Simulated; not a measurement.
# Cu3Sn: the cost of one run

Computed with an electronic-structure code (DFT PBE, scalar-relativistic, plane waves, PAW, unless a step's input says otherwise).

## (1) The system as given

It takes space group P6_3/mmc (No. 194, hexagonal). The conventional cell has a = 5.507 Å, b = 5.507 Å, c = 4.273 Å, α = 90.00°, β = 90.00°, γ = 120.00°. Cu (site symmetry mm2) has 8 Cu at 2.57 to 2.93 Å and 4 Sn at 2.73 to 2.76 Å as nearest neighbours. Around Sn (site symmetry -6m2) lie 12 Cu at 2.73 to 2.76 Å.

As a file:

```
CELL_PARAMETERS angstrom
5.50679 0.00000 0.00000
-2.75340 4.76902 0.00000
0.00000 0.00000 4.27269
ATOMIC_POSITIONS crystal
Cu 0.15577 0.84423 0.75000
Cu 0.31155 0.15577 0.25000
Cu 0.84423 0.68845 0.25000
Cu 0.15577 0.31155 0.75000
Cu 0.68845 0.84423 0.75000
Cu 0.84423 0.15577 0.25000
Sn 0.33333 0.66667 0.25000
Sn 0.66667 0.33333 0.75000
```

This is candidate A: structure listed in a database for this formula (P6_3/mmc, No. 194).

(A quick probe on a coarse mesh, which set the mesh and smearing, is not shown.)

## (3) Coarse relaxation (candidate A)

Contents of input.yaml:

```yaml
crystal:
  lattice:
    - [5.5067939614, 0.0, 0.0]
    - [-2.7533969807, 4.769023464, 0.0]
    - [0.0, 0.0, 4.27268838]
  atoms:
    - { symbol: Cu, position: [0.15577286, 0.84422714, 0.75] }
    - { symbol: Cu, position: [0.31154572, 0.15577286, 0.25] }
    - { symbol: Cu, position: [0.84422714, 0.68845428, 0.25] }
    - { symbol: Cu, position: [0.15577286, 0.31154572, 0.75] }
    - { symbol: Cu, position: [0.68845428, 0.84422714, 0.75] }
    - { symbol: Cu, position: [0.84422714, 0.15577286, 0.25] }
    - { symbol: Sn, position: [0.33333333, 0.66666667, 0.25] }
    - { symbol: Sn, position: [0.66666667, 0.33333333, 0.75] }
basis:
  ecutwfc: 420
kpoints:
  mp_grid: { grid: [6, 6, 4] }
hamiltonian:
  xc: pbe
scf:
  occupations: { method: gaussian, width: 0.1 }
  lower_state_search: "off"
output:
  forces: true
  stress: true
  eigenvalues: true
relax:
  adjacent_minimum: "off"
  f_tol: 0.04
  max_steps: 70
  cell: { stress_tol: 0.4 }
```

Command:

```bash
dft run input.yaml --threads 1 --pin off --max-ram 2560MiB --backend cpu --events-out ev --progress --plain --runs-dir out
```

What time and memory should one allow on 1 thread of Intel Xeon 6975P-C (Granite Rapids), shared host?

About 33 s, with a peak of 0.56 GiB.
